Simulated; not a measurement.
# SnGeO2: a trial structure relaxed, part 2 of 2

Where does this trial cell of SnGeO2 go when cell and atoms are let free?

DFT PBE, scalar-relativistic, plane waves, PAW.

### 4 Coarse relaxation, continued

The end of the coarse run is made exact in the group found at a tolerance of 0.06 Å and reduced to its primitive cell.

File input.yaml:

```yaml
crystal:
  lattice:
    - [3.022122066, 0.0, 0.0]
    - [0.0, 3.022122066, 0.0]
    - [0.0, 0.0, 6.086659534]
  atoms:
    - { symbol: Sn, position: [0.0, 0.0, 0.0] }
    - { symbol: Ge, position: [0.0, 0.0, 0.5] }
    - { symbol: O, position: [0.5, 0.5, 0.2629466818] }
    - { symbol: O, position: [0.5, 0.5, 0.7370533182] }
basis:
  ecutwfc: 420
kpoints:
  mp_grid: { grid: [6, 6, 4] }
hamiltonian:
  xc: pbe
scf:
  occupations: { method: gaussian, width: 0.1 }
  lower_state_search: "off"
output:
  forces: true
  stress: true
  eigenvalues: true
relax:
  adjacent_minimum: "off"
  f_tol: 0.04
  max_steps: 70
  cell: { stress_tol: 0.4 }
```

Started as:

```console
$ dft run input.yaml --threads 1 --pin off --max-ram 2560MiB --backend cpu --events-out ev --progress --plain --runs-dir out
```

Standard output, shortened:

```text
Warning: RAYON_NUM_THREADS=1 ignored (pool sized by the plan → 1); use --threads N
[...]
Pseudopotentials: kind: paw
Pseudopotential: Sn, paw, valence charge 14, recommended cutoff 420 eV (normal), Sn.paw
Pseudopotential: Ge, paw, valence charge 14, recommended cutoff 420 eV (normal), Ge.paw
Pseudopotential: O, paw, valence charge 6, recommended cutoff 420 eV (normal), O.paw
Functional definition: PBE
[...]
Crystal: 4 atoms, lattice volume = 55.591 Å³
Basis set: ecut = 420 eV, 1069 PW (Γ), exchange–correlation on 48×48×90 points (8 copies of the dense FFT grid, shifted against one another)
Bands: 24, of which v1, the nominal top of the filled ones, is band 20 counted from 1 (19 counted from 0)
Symmetry: 16 space group operations
Space group: P4/mmm (ITA 123), of the structure as read, at distance tolerance 3.8e-5 Å
k-points: 30 of 144
[...]
  atom   4  O      0.00000000     0.00000000    -0.00080903
[...]
--- Stress (GPa, compression-positive) ---
        0.062155       0.000000       0.000000
        0.000000       0.062155       0.000000
        0.000000       0.000000      -0.154537
  P = ⅓ Tr σ = -0.0101 GPa (-0.101 kbar)
--- Band table (eV; the first three rows and the last of 30) ---
[... band rows left out ...]
[...]
--- Relaxed structure (3 steps of the walk, 2 accepted, 1 SCFs on fresh bases) ---
  F+E_penalty+E_count = -11450.54658651 eV   max|allowed force component| = 8.090e-4 eV/Å   (the final SCF, on the basis selected at the relaxed cell)
  cell:  # Å, volume = 55.4898 Å³
    - [3.030115743632169, 7.625262883818182e-35, 0.0]
    - [7.625262883818182e-35, 3.030115743632169, 0.0]
    - [0.0, 0.0, 6.043582039312592]
  atoms:
    - { symbol: Sn, position: [-7.779264537637558e-38, 3.889632268818779e-39, 0.0] }
    - { symbol: Ge, position: [-1.5558529075275116e-38, -1.1668896806456336e-38, 0.5] }
    - { symbol: O, position: [0.5, 0.5, 0.26311786670380316] }
    - { symbol: O, position: [0.5, 0.5, 0.7368821332961968] }
```

Run time: 12 s. Hardware: 1 thread of Intel Xeon at 2.70GHz, shared host; peak memory 0.39 GiB.

Step by step:

```
step  energy from step 1 (eV/cell)  largest force component (eV/Å)  pressure (GPa)  volume (Å³)
   1                        0.0000                          0.0229           -0.16        55.59
   2                       -0.0004                          0.0420            0.06        55.45
   3                       -0.0023                          0.0007            0.00        55.49
   4                       -0.0021                          0.0008           -0.01        55.49
```

Step 1 is the start. Step 4 repeats the geometry before it on a plane-wave basis chosen anew for that cell, so its energy need not be comparable with the rows above. Step 2 was tried and not accepted.

|  | before | after | change |
| --- | --- | --- | --- |
| a (Å) | 3.022 | 3.030 | +0.3 % |
| b (Å) | 3.022 | 3.030 | +0.3 % |
| c (Å) | 6.087 | 6.044 | -0.7 % |
| volume (Å³/atom) | 13.90 | 13.87 | -0.2 % |
| shortest distance (Å) | 2.578 | 2.577 | -0.1 % |
| space group (0.01 Å) | P4/mmm | P4/mmm | same |

Forces and stress were held to the start's 16 operations: a distortion of lower symmetry was not tested.

### 5 Full relaxation

The end of the coarse run is made exact in the group found at a tolerance of 0.06 Å and reduced to its primitive cell.

File input.yaml:

```yaml
crystal:
  lattice:
    - [3.0301157436, 0.0, 0.0]
    - [0.0, 3.0301157436, 0.0]
    - [0.0, 0.0, 6.0435820393]
  atoms:
    - { symbol: Sn, position: [0.0, 0.0, 0.0] }
    - { symbol: Ge, position: [0.0, 0.0, 0.5] }
    - { symbol: O, position: [0.5, 0.5, 0.2631178667] }
    - { symbol: O, position: [0.5, 0.5, 0.7368821333] }
basis:
  ecutwfc: 420
kpoints:
  mp_grid: { grid: [16, 16, 8] }
hamiltonian:
  xc: pbe
scf:
  occupations: { method: gaussian, width: 0.1 }
output:
  forces: true
  stress: true
  eigenvalues: true
relax:
  adjacent_minimum: "off"
  f_tol: 0.01
  max_steps: 80
  cell: { stress_tol: 0.05 }
```

Started as:

```console
$ dft run input.yaml --threads 1 --pin off --max-ram 2560MiB --backend cpu --events-out ev --progress --plain --runs-dir out
```

Standard output, shortened:

```text
Warning: RAYON_NUM_THREADS=1 ignored (pool sized by the plan → 1); use --threads N
[...]
[... 5 set-up lines as earlier in the session ...]
[...]
Crystal: 4 atoms, lattice volume = 55.490 Å³
Basis set: ecut = 420 eV, 1069 PW (Γ), exchange–correlation on 48×48×90 points (8 copies of the dense FFT grid, shifted against one another)
Bands: 24, of which v1, the nominal top of the filled ones, is band 20 counted from 1 (19 counted from 0)
[... 2 set-up lines as earlier in the session ...]
k-points: 225 of 2048
[...]
  atom   4  O      0.00000000     0.00000000     0.00031787
[...]
--- Stress (GPa, compression-positive) ---
       -0.005077       0.000000       0.000000
        0.000000      -0.005077       0.000000
        0.000000       0.000000       0.008199
  P = ⅓ Tr σ = -0.0007 GPa (-0.007 kbar)
--- Band table (eV; the first three rows and the last of 225) ---
[... band rows left out ...]
[...]
--- Relaxed structure (3 steps of the walk, 3 accepted, 1 SCFs on fresh bases) ---
  F+E_penalty+E_count = -11450.54836292 eV   max|allowed force component| = 3.179e-4 eV/Å   (the final SCF, on the basis selected at the relaxed cell)
  cell:  # Å, volume = 55.5291 Å³
    - [3.0289323594938393, -3.8250351136777747e-35, 0.0]
    - [-3.8250351136777747e-35, 3.0289323594938393, 0.0]
    - [0.0, 0.0, 6.052590026285391]
  atoms:
    - { symbol: Sn, position: [-2.234517765546511e-36, 1.7845107155406163e-37, 0.0] }
    - { symbol: Ge, position: [-2.482797517273901e-37, -3.87937112074047e-38, 0.49999999999999994] }
    - { symbol: O, position: [0.5, 0.5, 0.26313197484985335] }
    - { symbol: O, position: [0.5, 0.5, 0.7368680251501466] }
```

Wall time 61 s (1 thread of Intel Xeon at 2.70GHz, shared host); peak memory 0.57 GiB.

Step by step:

| step | energy from step 1 (eV/cell) | largest force component (eV/Å) | pressure (GPa) | volume (Å³) |
| --- | --- | --- | --- | --- |
| 1 | 0.0000 | 0.0022 | 0.07 | 55.49 |
| 2 | 0.0002 | 0.0044 | -0.05 | 55.55 |
| 3 | 0.0001 | 0.0003 | 0.00 | 55.53 |
| 4 | -0.0001 | 0.0003 | 0.00 | 55.53 |

Step 1 is the start. Step 4 repeats the geometry before it on a plane-wave basis chosen anew for that cell, so its energy need not be comparable with the rows above.

|  | before | after | change |
| --- | --- | --- | --- |
| a (Å) | 3.030 | 3.029 | 0.0 % |
| b (Å) | 3.030 | 3.029 | 0.0 % |
| c (Å) | 6.044 | 6.053 | +0.1 % |
| volume (Å³/atom) | 13.87 | 13.88 | +0.1 % |
| shortest distance (Å) | 2.577 | 2.577 | 0.0 % |
| space group (0.01 Å) | P4/mmm | P4/mmm | same |

The run keeps the 16 symmetry operations of the start, so it could not have lowered the symmetry.

### 6 Summary of results

The summary covers parts 1 to 2. Changes of volume or cell count from the first structure of part 1.

| quantity | value |
| --- | --- |
| symmetry at the end (tolerance 0.05 Å) | space group P4/mmm (No. 123) |
| conventional cell | a = 3.029 Å, b = 3.029 Å, c = 6.053 Å, α = 90.00°, β = 90.00°, γ = 90.00° |
| volume | 13.88 Å³/atom |
| energy over the elements (uncorrected; H, N, O, F and Cl as molecules), grey Sn | -0.35 eV/atom |
| gap on the mesh | none (metal) |

In words: The space group P4/mmm (No. 123) is kept, and the volume per atom shrinks by 12.5 % from the first guess. A negative formation energy is needed for stability but isn't enough; other structures and compounds were not set against it here. No finished test with a distortion of lower symmetry is shown, so the end may be a saddle point.
